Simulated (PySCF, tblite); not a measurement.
# AlH₃: Lewis adducts, NMR shifts, part 2 of 3

tblite 0.8.0 and PySCF 2.14.0. Atoms count from 0. The steps go on from the part before.

## (17) Relaxing the molecule at PBE0-D3(BJ)/ma-def2-SVP

This step treats AlH3F−, `[F][AlH3-]`.

The job: settings as JSON, then the geometry in Å.

```
{"job": {"xc": "PBE0", "basis": "ma-def2-SVP", "d3": "d3bj", "grid": 1, "kind": "geom"}, "charge": -1, "multiplicity": 1}
Al     0.044586     0.022477    -0.351782
H      1.553650    -0.124359     0.202149
H     -0.855260    -1.238296     0.100259
H     -0.618568     1.407235     0.147279
F      0.103170     0.046521    -2.047020
```

Standard output:

```text
step   0  E = -343.81310698  max force = 0.025434
step   1  E = -343.81491921  max force = 0.005843
step   2  E = -343.81510958  max force = 0.001157
step   3  E = -343.81511493  max force = 0.000171
optimisation converged
```

Run time: 2.1 s. Hardware: 1 thread of Arm Neoverse V2, shared host.

Along the way:

```tsv
step	energy from step 0 (eV)	largest force component (eV/Å)
0	0.0000	1.3079
1	-0.0493	0.3005
2	-0.0545	0.0595
3	-0.0546	0.0088
```

Distances of close pairs at the start and the end, largest changes first:

```tsv
bond	before (Å)	after (Å)	change (Å)
Al0–F4	1.696	1.752	+0.056
Al0–H2	1.614	1.645	+0.031
Al0–H1	1.614	1.645	+0.031
Al0–H3	1.614	1.645	+0.030
```

The end geometry stands in the next job.

```tsv
at the end point	value
point group (found at 0.08 Å tolerance)	C3v
rotational constants (GHz, main isotopes)	68.504, 11.957, 11.956
```

## (18) Single point (AlH₃F−): wB97X-D3(BJ)/ma-def2-TZVP

Geometry: PBE0-D3(BJ)/ma-def2-SVP.

The job: settings as JSON, then the geometry in Å.

```
{"job": {"kind": "sp", "xc": "wB97X", "basis": "ma-def2-TZVP", "d3": "d3bj", "grid": 2}, "charge": -1, "multiplicity": 1}
Al     0.044066     0.022215    -0.351028
H      1.592091    -0.118916     0.187394
H     -0.861632    -1.258855     0.142516
H     -0.620084     1.436593     0.162752
F      0.069428     0.031838    -2.102888
```

Standard output:

```text
coarse grid: 4576 points
cycle   1  E = -344.1931411579  dE = -4.397e-01  |g| = 6.490e-01  |ddm| = 1.420e+00
cycle   2  E = -344.1762197467  dE =  1.692e-02  |g| = 8.451e-01  |ddm| = 6.490e-01
cycle   3  E = -344.2738244097  dE = -9.760e-02  |g| = 2.702e-02  |ddm| = 2.927e-01
cycle   4  E = -344.2742316232  dE = -4.072e-04  |g| = 4.912e-03  |ddm| = 6.684e-02
cycle   5  E = -344.2742483508  dE = -1.673e-05  |g| = 1.731e-03  |ddm| = 1.699e-02
cycle   6  E = -344.2742490516  dE = -7.009e-07  |g| = 4.154e-04  |ddm| = 3.138e-03
final grid: 39616 points
cycle   7  E = -344.2769775680  dE = -1.757e-05  |g| = 7.302e-03  |ddm| = 6.778e-03
cycle   8  E = -344.2769756394  dE =  1.929e-06  |g| = 8.082e-03  |ddm| = 4.925e-03
cycle   9  E = -344.2769839409  dE = -8.302e-06  |g| = 3.960e-04  |ddm| = 2.718e-03
cycle  10  E = -344.2769839557  dE = -1.481e-08  |g| = 5.374e-05  |ddm| = 1.299e-04
cycle  11  E = -344.2769839566  dE = -8.193e-10  |g| = 9.685e-06  |ddm| = 5.471e-05
converged SCF energy = -344.2769839566
```

It took 1.1 s on 1 thread of Arm Neoverse V2, shared host.

## (19) Single point (AlH₃F−): wB97X-D3(BJ)/ma-def2-TZVP in dichloromethane

Geometry: PBE0-D3(BJ)/ma-def2-SVP.

The job: settings as JSON, then the geometry in Å.

```
{"job": {"kind": "sp", "xc": "wB97X", "basis": "ma-def2-TZVP", "d3": "d3bj", "grid": 2, "solvent": "dichloromethane"}, "charge": -1, "multiplicity": 1}
Al     0.044066     0.022215    -0.351028
H      1.592091    -0.118916     0.187394
H     -0.861632    -1.258855     0.142516
H     -0.620084     1.436593     0.162752
F      0.069428     0.031838    -2.102888
```

Standard output:

```text
final grid: 39616 points
cycle   1  E = -344.3588706723  dE = -7.944e-04  |g| = 9.393e-03  |ddm| = 6.326e-02
cycle   2  E = -344.3589254415  dE = -5.477e-05  |g| = 5.125e-03  |ddm| = 1.752e-02
cycle   3  E = -344.3589312668  dE = -5.825e-06  |g| = 3.151e-03  |ddm| = 4.610e-03
cycle   4  E = -344.3589335765  dE = -2.310e-06  |g| = 2.130e-04  |ddm| = 3.349e-03
cycle   5  E = -344.3589335947  dE = -1.824e-08  |g| = 6.587e-05  |ddm| = 3.569e-04
cycle   6  E = -344.3589335973  dE = -2.638e-09  |g| = 1.038e-05  |ddm| = 1.862e-04
converged SCF energy = -344.3589335973
```

It took 1 s on 1 thread of Arm Neoverse V2, shared host.

## (20) Relaxing the molecule with GFN2-xTB

This step treats AlH₃Br−, `[AlH3-][Br]`.

The job: settings as JSON, then the geometry in Å.

```
{"job": {"kind": "relax", "xc": "GFN2-xTB", "basis": "xTB"}, "charge": -1, "multiplicity": 1}
Al     0.021300    -0.003900    -0.016800
H      1.577300    -0.139400    -0.049000
H     -0.899300    -1.301000     0.012000
H     -0.658500     1.463100    -0.037800
Br     0.252300     0.128900    -2.514800
```

Standard output:

```text
step      E/eV     max force
  0    -190.43134    3.306
  1    -190.61958    2.902
  2    -191.02468    1.689
  3    -191.06405    1.067
  4    -191.16103    0.390
  5    -191.20029    0.290
  6    -191.20473    0.262
  7    -191.21175    0.185
  8    -191.21609    0.150
  9    -191.21773    0.117
 10    -191.21841    0.082
 11    -191.21899    0.071
 12    -191.21947    0.070
 13    -191.22002    0.102
 14    -191.22068    0.123
 15    -191.22145    0.116
 16    -191.22204    0.071
 17    -191.22225    0.022
 18    -191.22228    0.008
```

Along the way:

```tsv
step	energy from step 0 (eV)	largest force (eV/Å)
0	0.0000	3.3063
1	-0.1882	2.9019
2	-0.5933	1.6887
3	-0.6327	1.0674
4	-0.7297	0.3897
5	-0.7689	0.2904
6	-0.7734	0.2616
7	-0.7804	0.1848
8	-0.7848	0.1504
9	-0.7864	0.1169
10	-0.7871	0.0822
11	-0.7876	0.0715
12	-0.7881	0.0697
13	-0.7887	0.1017
14	-0.7893	0.1233
15	-0.7901	0.1162
16	-0.7907	0.0715
17	-0.7909	0.0224
18	-0.7909	0.0081
```

Distances of close pairs at the start and the end, largest changes first:

```tsv
bond	before (Å)	after (Å)	change (Å)
Al0–Br4	2.512	2.304	-0.208
Al0–H1	1.562	1.605	+0.042
Al0–H2	1.591	1.604	+0.013
Al0–H3	1.617	1.604	-0.013
```

The end geometry stands in the next job.

## (21) Harmonic vibrations with GFN2-xTB

The job: settings as JSON, then the geometry in Å.

```
{"job": {"kind": "ir", "xc": "GFN2-xTB", "basis": "xTB"}, "charge": -1, "multiplicity": 1}
Al     0.050725     0.025545    -0.340306
H      1.553898    -0.126294     0.200397
H     -0.855685    -1.238596     0.050280
H     -0.620624     1.406811     0.123655
Br     0.164757     0.080222    -2.640507
```

Standard output:

```text
mode    cm-1     km/mol
  1     394.7      0.16
  2     469.9     51.83
  3     471.1     52.08
  4     760.4    340.03
  5     761.4    340.30
  6     794.6   1084.53
  7    1475.7    560.17
  8    1477.3    559.13
  9    1545.0    146.86
ZPE 48.748  H(298)-E 61.510  G(298)-E -18.499 kJ/mol  S 268.35 J/(mol K)
```

The strongest bands and the atoms that carry them (share of the mass-weighted mode):

```tsv
cm⁻¹	km/mol	atoms
470	51.8	H2 57 %, H1 33 %
471	52.1	H3 59 %, H1 29 %
760	340.0	H1 48 %, H3 45 %
761	340.3	H2 62 %, H3 18 %, H1 15 %
795	1084.5	H3 30 %, H2 30 %, H1 30 %
1476	560.2	H1 60 %, H3 32 %
1477	559.1	H2 58 %, H3 32 %
1545	146.9	H2 35 %, H3 33 %, H1 31 %
```

## (22) Geometry optimisation at PBE0-D3(BJ)/ma-def2-SVP

This step treats AlH3Br−, `[AlH3-][Br]`.

The job: settings as JSON, then the geometry in Å.

```
{"job": {"xc": "PBE0", "basis": "ma-def2-SVP", "d3": "d3bj", "grid": 1, "kind": "geom"}, "charge": -1, "multiplicity": 1}
Al     0.050725     0.025545    -0.340306
H      1.553898    -0.126294     0.200397
H     -0.855685    -1.238596     0.050280
H     -0.620624     1.406811     0.123655
Br     0.164757     0.080222    -2.640507
```

Standard output:

```text
step   0  E = -2817.69485377  max force = 0.024996
step   1  E = -2817.69796877  max force = 0.006967
step   2  E = -2817.69819952  max force = 0.000847
step   3  E = -2817.69821324  max force = 0.000209
optimisation converged
```

Run time: 5 s. Hardware: 1 thread of Arm Neoverse V2, shared host.

Relaxation path:

```tsv
step	energy from step 0 (eV)	largest force component (eV/Å)
0	0.0000	1.2853
1	-0.0848	0.3583
2	-0.0910	0.0436
3	-0.0914	0.0107
```

Distances of close pairs at the start and the end, largest changes first:

```tsv
bond	before (Å)	after (Å)	change (Å)
Al0–Br4	2.304	2.440	+0.136
Al0–H2	1.604	1.628	+0.024
Al0–H3	1.604	1.627	+0.023
Al0–H1	1.605	1.627	+0.023
```

The next job starts from the end point, and lists it.

```tsv
at the end point	value
point group (found at 0.08 Å tolerance)	C3v
rotational constants (GHz, main isotopes)	68.540, 3.645, 3.645
```

## (23) Single point (AlH3Br−): wB97X-D3(BJ)/ma-def2-TZVP

Geometry: PBE0-D3(BJ)/ma-def2-SVP.

The job: settings as JSON, then the geometry in Å.

```
{"job": {"kind": "sp", "xc": "wB97X", "basis": "ma-def2-TZVP", "d3": "d3bj", "grid": 2}, "charge": -1, "multiplicity": 1}
Al     0.048408     0.021305    -0.298870
H      1.568239    -0.133732     0.261949
H     -0.872480    -1.277534     0.039486
H     -0.648378     1.414569     0.172096
Br     0.222308     0.128869    -2.730313
```

Standard output:

```text
coarse grid: 21104 points
cycle   1  E = -2818.4395566145  dE = -1.469e+00  |g| = 2.899e-01  |ddm| = 1.577e+00
cycle   2  E = -2818.4616081272  dE = -2.205e-02  |g| = 8.738e-02  |ddm| = 4.440e-01
cycle   3  E = -2818.4631385130  dE = -1.530e-03  |g| = 1.810e-02  |ddm| = 1.096e-01
cycle   4  E = -2818.4632704384  dE = -1.319e-04  |g| = 1.054e-02  |ddm| = 3.708e-02
cycle   5  E = -2818.4632894895  dE = -1.905e-05  |g| = 1.494e-03  |ddm| = 1.223e-02
cycle   6  E = -2818.4632905503  dE = -1.061e-06  |g| = 5.171e-04  |ddm| = 4.192e-03
final grid: 41080 points
cycle   7  E = -2818.4632704430  dE = -7.141e-08  |g| = 3.643e-04  |ddm| = 1.018e-03
cycle   8  E = -2818.4632704560  dE = -1.301e-08  |g| = 2.662e-04  |ddm| = 4.456e-04
cycle   9  E = -2818.4632704617  dE = -5.765e-09  |g| = 2.406e-05  |ddm| = 1.395e-04
converged SCF energy = -2818.4632704617
```

Wall time 2.1 s (1 thread of Arm Neoverse V2, shared host).

## (24) Single point (Br−): wB97X-D3(BJ)/ma-def2-TZVP

Geometry: atom.

The job: settings as JSON, then the geometry in Å.

```
{"job": {"kind": "sp", "xc": "wB97X", "basis": "ma-def2-TZVP", "d3": "d3bj", "grid": 2}, "charge": -1, "multiplicity": 1}
Br     0.000000     0.000000     0.000000
```

Standard output:

```text
coarse grid: 7336 points
cycle   1  E = -2574.1130516986  dE = -1.280e+00  |g| = 3.065e-01  |ddm| = 7.111e-01
cycle   2  E = -2574.1471967501  dE = -3.415e-02  |g| = 1.626e-01  |ddm| = 6.450e-01
cycle   3  E = -2574.1529794780  dE = -5.783e-03  |g| = 6.221e-02  |ddm| = 2.019e-01
cycle   4  E = -2574.1532284536  dE = -2.490e-04  |g| = 9.239e-03  |ddm| = 2.983e-02
cycle   5  E = -2574.1532617764  dE = -3.332e-05  |g| = 1.451e-03  |ddm| = 2.582e-02
cycle   6  E = -2574.1532632175  dE = -1.441e-06  |g| = 1.587e-04  |ddm| = 6.315e-03
final grid: 13080 points
cycle   7  E = -2574.1532588364  dE = -3.435e-08  |g| = 5.852e-05  |ddm| = 8.034e-04
cycle   8  E = -2574.1532588406  dE = -4.277e-09  |g| = 2.416e-05  |ddm| = 2.881e-04
converged SCF energy = -2574.1532588406
```

It took 0.29 s on 1 thread of Arm Neoverse V2, shared host.

## (25) Single point (AlH₃Br−): wB97X-D3(BJ)/ma-def2-TZVP in dichloromethane

Geometry: PBE0-D3(BJ)/ma-def2-SVP.

The job: settings as JSON, then the geometry in Å.

```
{"job": {"kind": "sp", "xc": "wB97X", "basis": "ma-def2-TZVP", "d3": "d3bj", "grid": 2, "solvent": "dichloromethane"}, "charge": -1, "multiplicity": 1}
Al     0.048408     0.021305    -0.298870
H      1.568239    -0.133732     0.261949
H     -0.872480    -1.277534     0.039486
H     -0.648378     1.414569     0.172096
Br     0.222308     0.128869    -2.730313
```

Standard output:

```text
final grid: 41080 points
cycle   1  E = -2818.5367458768  dE = -7.295e-04  |g| = 9.475e-03  |ddm| = 8.039e-02
cycle   2  E = -2818.5368007870  dE = -5.491e-05  |g| = 3.411e-03  |ddm| = 2.559e-02
cycle   3  E = -2818.5368061195  dE = -5.333e-06  |g| = 1.606e-03  |ddm| = 6.908e-03
cycle   4  E = -2818.5368069794  dE = -8.599e-07  |g| = 3.680e-04  |ddm| = 3.599e-03
cycle   5  E = -2818.5368070193  dE = -3.990e-08  |g| = 6.961e-05  |ddm| = 7.268e-04
cycle   6  E = -2818.5368070234  dE = -4.048e-09  |g| = 2.257e-05  |ddm| = 3.085e-04
converged SCF energy = -2818.5368070234
```

It took 1.8 s on 1 thread of Arm Neoverse V2, shared host.

## (26) Single point (Br−): wB97X-D3(BJ)/ma-def2-TZVP in dichloromethane

Geometry: atom.

The job: settings as JSON, then the geometry in Å.

```
{"job": {"kind": "sp", "xc": "wB97X", "basis": "ma-def2-TZVP", "d3": "d3bj", "grid": 2, "solvent": "dichloromethane"}, "charge": -1, "multiplicity": 1}
Br     0.000000     0.000000     0.000000
```

Standard output:

```text
final grid: 13080 points
cycle   1  E = -2574.2471336069  dE = -1.693e-03  |g| = 2.019e-02  |ddm| = 1.383e-01
cycle   2  E = -2574.2473095340  dE = -1.759e-04  |g| = 1.323e-02  |ddm| = 5.873e-02
cycle   3  E = -2574.2473375532  dE = -2.802e-05  |g| = 3.119e-03  |ddm| = 1.155e-02
cycle   4  E = -2574.2473429475  dE = -5.394e-06  |g| = 8.420e-04  |ddm| = 1.001e-02
cycle   5  E = -2574.2473432653  dE = -3.178e-07  |g| = 1.380e-05  |ddm| = 2.940e-03
cycle   6  E = -2574.2473432653  dE = -4.366e-11  |g| = 1.176e-06  |ddm| = 2.329e-05
converged SCF energy = -2574.2473432653
```

It took 0.26 s on 1 thread of Arm Neoverse V2, shared host.

## (27) Relaxing the molecule with GFN2-xTB

This step treats C5H8AlN, `[AlH3-][n+]1ccccc1`.

The job: settings as JSON, then the geometry in Å.

```
{"job": {"kind": "relax", "xc": "GFN2-xTB", "basis": "xTB"}, "charge": 0, "multiplicity": 1}
Al     0.021300    -0.003900    -0.016800
H      1.577300    -0.139400    -0.049000
H     -0.899300    -1.301000     0.012000
H     -0.658500     1.463100    -0.037800
N      0.083300    -0.211400     2.003200
C      0.166900    -1.412400     2.545300
C      0.238000    -1.607200     3.922700
C      0.211000    -0.489200     4.773100
C      0.113100     0.757800     4.186900
C      0.041500     0.849900     2.801500
H      0.198500    -2.270100     1.862600
H      0.303600    -2.631000     4.339000
H      0.232600    -0.609700     5.870900
H      0.078400     1.667500     4.789900
H     -0.031900     1.848000     2.308700
```

Standard output:

```text
step      E/eV     max force
  0    -511.13620    1.413
  1    -511.21919    1.174
  2    -511.29924    0.813
  3    -511.33916    0.455
  4    -511.35168    0.274
  5    -511.35969    0.237
  6    -511.37045    0.270
  7    -511.37681    0.303
  8    -511.38177    0.253
  9    -511.38617    0.165
 10    -511.39036    0.190
 11    -511.39396    0.125
 12    -511.39673    0.147
 13    -511.39889    0.113
 14    -511.40052    0.111
 15    -511.40160    0.070
 16    -511.40236    0.061
 17    -511.40293    0.052
 18    -511.40330    0.048
 19    -511.40356    0.038
 20    -511.40376    0.034
 21    -511.40391    0.029
 22    -511.40400    0.025
 23    -511.40408    0.025
 24    -511.40419    0.031
 25    -511.40433    0.036
 26    -511.40447    0.031
 27    -511.40457    0.022
 28    -511.40465    0.022
 29    -511.40473    0.027
 30    -511.40484    0.036
 31    -511.40494    0.032
 32    -511.40502    0.021
 33    -511.40507    0.022
 34    -511.40511    0.022
 35    -511.40515    0.021
 36    -511.40522    0.023
 37    -511.40532    0.031
 38    -511.40544    0.043
 39    -511.40557    0.051
 40    -511.40574    0.052
 41    -511.40597    0.049
 42    -511.40628    0.058
 43    -511.40661    0.047
 44    -511.40689    0.040
 45    -511.40711    0.044
 46    -511.40735    0.048
 47    -511.40770    0.058
 48    -511.40803    0.053
 49    -511.40821    0.034
 50    -511.40827    0.016
 51    -511.40830    0.013
 52    -511.40832    0.013
 53    -511.40835    0.018
 54    -511.40839    0.023
 55    -511.40844    0.028
 56    -511.40854    0.031
 57    -511.40868    0.036
 58    -511.40885    0.031
 59    -511.40898    0.024
 60    -511.40906    0.019
 61    -511.40912    0.019
 62    -511.40918    0.022
 63    -511.40928    0.025
 64    -511.40940    0.031
 65    -511.40952    0.028
 66    -511.40963    0.029
 67    -511.40973    0.026
 68    -511.40987    0.029
 69    -511.41011    0.046
 70    -511.41045    0.061
 71    -511.41087    0.054
 72    -511.41124    0.041
 73    -511.41152    0.033
 74    -511.41172    0.040
 75    -511.41202    0.038
 76    -511.41225    0.032
 77    -511.41244    0.028
 78    -511.41256    0.025
 79    -511.41267    0.029
 80    -511.41279    0.023
 81    -511.41288    0.020
 82    -511.41294    0.023
 83    -511.41302    0.022
 84    -511.41309    0.019
 85    -511.41315    0.018
 86    -511.41322    0.021
 87    -511.41332    0.025
 88    -511.41347    0.024
 89    -511.41367    0.022
 90    -511.41386    0.027
 91    -511.41404    0.031
 92    -511.41419    0.035
 93    -511.41430    0.035
 94    -511.41442    0.033
 95    -511.41458    0.034
 96    -511.41476    0.045
 97    -511.41502    0.047
 98    -511.41538    0.040
 99    -511.41569    0.037
100    -511.41585    0.035
101    -511.41596    0.030
102    -511.41608    0.018
103    -511.41617    0.016
104    -511.41621    0.015
105    -511.41625    0.013
106    -511.41627    0.014
107    -511.41629    0.014
108    -511.41630    0.012
109    -511.41631    0.010
```

The steps of the relaxation: (not every step is listed)

```tsv
step	energy from step 0 (eV)	largest force (eV/Å)
0	0.0000	1.4135
1	-0.0830	1.1745
2	-0.1630	0.8127
3	-0.2030	0.4553
4	-0.2155	0.2742
5	-0.2235	0.2373
6	-0.2343	0.2698
7	-0.2406	0.3032
8	-0.2456	0.2526
17	-0.2667	0.0518
26	-0.2683	0.0313
35	-0.2690	0.0211
44	-0.2707	0.0400
53	-0.2722	0.0177
62	-0.2730	0.0221
71	-0.2747	0.0538
80	-0.2766	0.0230
89	-0.2775	0.0220
98	-0.2792	0.0403
104	-0.2800	0.0150
105	-0.2801	0.0130
106	-0.2801	0.0144
107	-0.2801	0.0139
108	-0.2801	0.0124
109	-0.2801	0.0103
```

Distances of close pairs at the start and the end, largest changes first:

```tsv
bond	before (Å)	after (Å)	change (Å)
Al0–H3	1.617	1.573	-0.044
Al0–N4	2.032	1.993	-0.038
C9–H14	1.116	1.081	-0.034
C6–H11	1.107	1.078	-0.029
C7–H12	1.105	1.080	-0.025
C6–C7	1.405	1.389	-0.016
Al0–H1	1.562	1.578	+0.016
C8–H13	1.092	1.078	-0.014
```

The final coordinates are the input of the step that follows.

## (28) Infrared spectrum with GFN2-xTB

The job: settings as JSON, then the geometry in Å.

```
{"job": {"kind": "ir", "xc": "GFN2-xTB", "basis": "xTB"}, "charge": 0, "multiplicity": 1}
Al     0.014186    -0.101192     0.074491
H      1.448258    -0.706391    -0.184822
H     -1.189556    -1.105827    -0.103998
H     -0.222938     1.433462    -0.176597
N      0.068541    -0.098191     2.067152
C      0.264299    -1.315457     2.546528
C      0.344953    -1.570098     3.902286
C      0.209094    -0.503160     4.780982
C      0.000710     0.768701     4.269111
C     -0.061451     0.925251     2.894568
H      0.353230    -2.085881     1.789711
H      0.509322    -2.572343     4.264724
H      0.265729    -0.661744     5.847442
H     -0.110670     1.620271     4.921256
H     -0.217872     1.883747     2.419432
```

Standard output:

```text
mode    cm-1     km/mol
  1      59.8      1.42
  2     101.1      1.27
  3     116.0      0.04
  4     276.5      0.04
  5     347.7      0.00
  6     370.8      0.92
  7     440.7     12.80
  8     451.4     26.65
  9     612.5      0.04
 10     616.1      1.31
 11     684.2      7.99
 12     731.5     35.34
 13     754.5    561.24
 14     770.4    277.83
 15     779.0    627.88
 16     895.2      0.02
 17     910.7      0.00
 18     922.0      0.01
 19     940.0      0.00
 20     993.1     29.46
 21    1082.7      0.02
 22    1093.3      0.09
 23    1101.4     15.92
 24    1162.5      0.02
 25    1184.8      4.29
 26    1259.1      2.14
 27    1313.3      8.12
 28    1413.7     19.16
 29    1438.2      3.98
 30    1572.6      6.41
 31    1586.4     59.59
 32    1625.7    452.60
 33    1638.3    145.91
 34    1654.1    316.71
 35    3032.6      4.08
 36    3070.0      1.43
 37    3091.0      6.34
 38    3107.9     13.46
 39    3110.0      8.05
ZPE 277.000  H(298)-E 300.399  G(298)-E 192.980 kJ/mol  S 360.28 J/(mol K)
```

Which atoms move in the most intense modes:

```tsv
cm⁻¹	km/mol	atoms
732	35.3	H11 21 %, H13 20 %, H12 15 %
754	561.2	H2 40 %, H1 39 %, H3 12 %
770	277.8	H3 59 %, H2 17 %, H1 15 %
779	627.9	H1 37 %, H2 35 %, H3 19 %
1586	59.6	C5 28 %, C8 22 %, C9 16 %, C6 16 %
1626	452.6	H1 48 %, H2 48 %
1638	145.9	H2 49 %, H1 49 %
1654	316.7	H3 96 %
```

## (29) Relaxing the molecule at PBE0-D3(BJ)/ma-def2-SVP

This step treats C₅H₈AlN, `[AlH3-][n+]1ccccc1`.

The job, as its differences from that of step 28:

```diff
@@ -1,2 +1,2 @@
-{"job": {"kind": "ir", "xc": "GFN2-xTB", "basis": "xTB"}, "charge": 0, "multiplicity": 1}
+{"job": {"xc": "PBE0", "basis": "ma-def2-SVP", "d3": "d3bj", "grid": 1, "kind": "geom"}, "charge": 0, "multiplicity": 1}
 Al     0.014186    -0.101192     0.074491
```

Standard output:

```text
step   0  E = -491.86720352  max force = 0.010629
step   1  E = -491.87165509  max force = 0.005471
step   2  E = -491.87197095  max force = 0.001610
step   3  E = -491.87206955  max force = 0.000941
step   4  E = -491.87207093  max force = 0.000102
optimisation converged
```

Run time: 54 s. Hardware: 1 thread of Arm Neoverse V2, shared host.

Along the way:

```tsv
step	energy from step 0 (eV)	largest force component (eV/Å)
0	0.0000	0.5466
1	-0.1211	0.2813
2	-0.1297	0.0828
3	-0.1324	0.0484
4	-0.1324	0.0052
```

Distances of close pairs at the start and the end, largest changes first:

```tsv
bond	before (Å)	after (Å)	change (Å)
Al0–N4	1.993	2.055	+0.061
Al0–H3	1.573	1.610	+0.037
Al0–H2	1.578	1.608	+0.030
Al0–H1	1.578	1.608	+0.030
N4–C5	1.323	1.339	+0.016
N4–C9	1.322	1.338	+0.015
C7–H12	1.080	1.093	+0.013
C8–H13	1.078	1.091	+0.013
```

The final coordinates are the input of the step that follows.

```tsv
at the end point	value
point group (found at 0.08 Å tolerance)	Cs
rotational constants (GHz, main isotopes)	5.476, 1.450, 1.166
dipole moment (D)	7.32
```

[end of part 2 of 3]
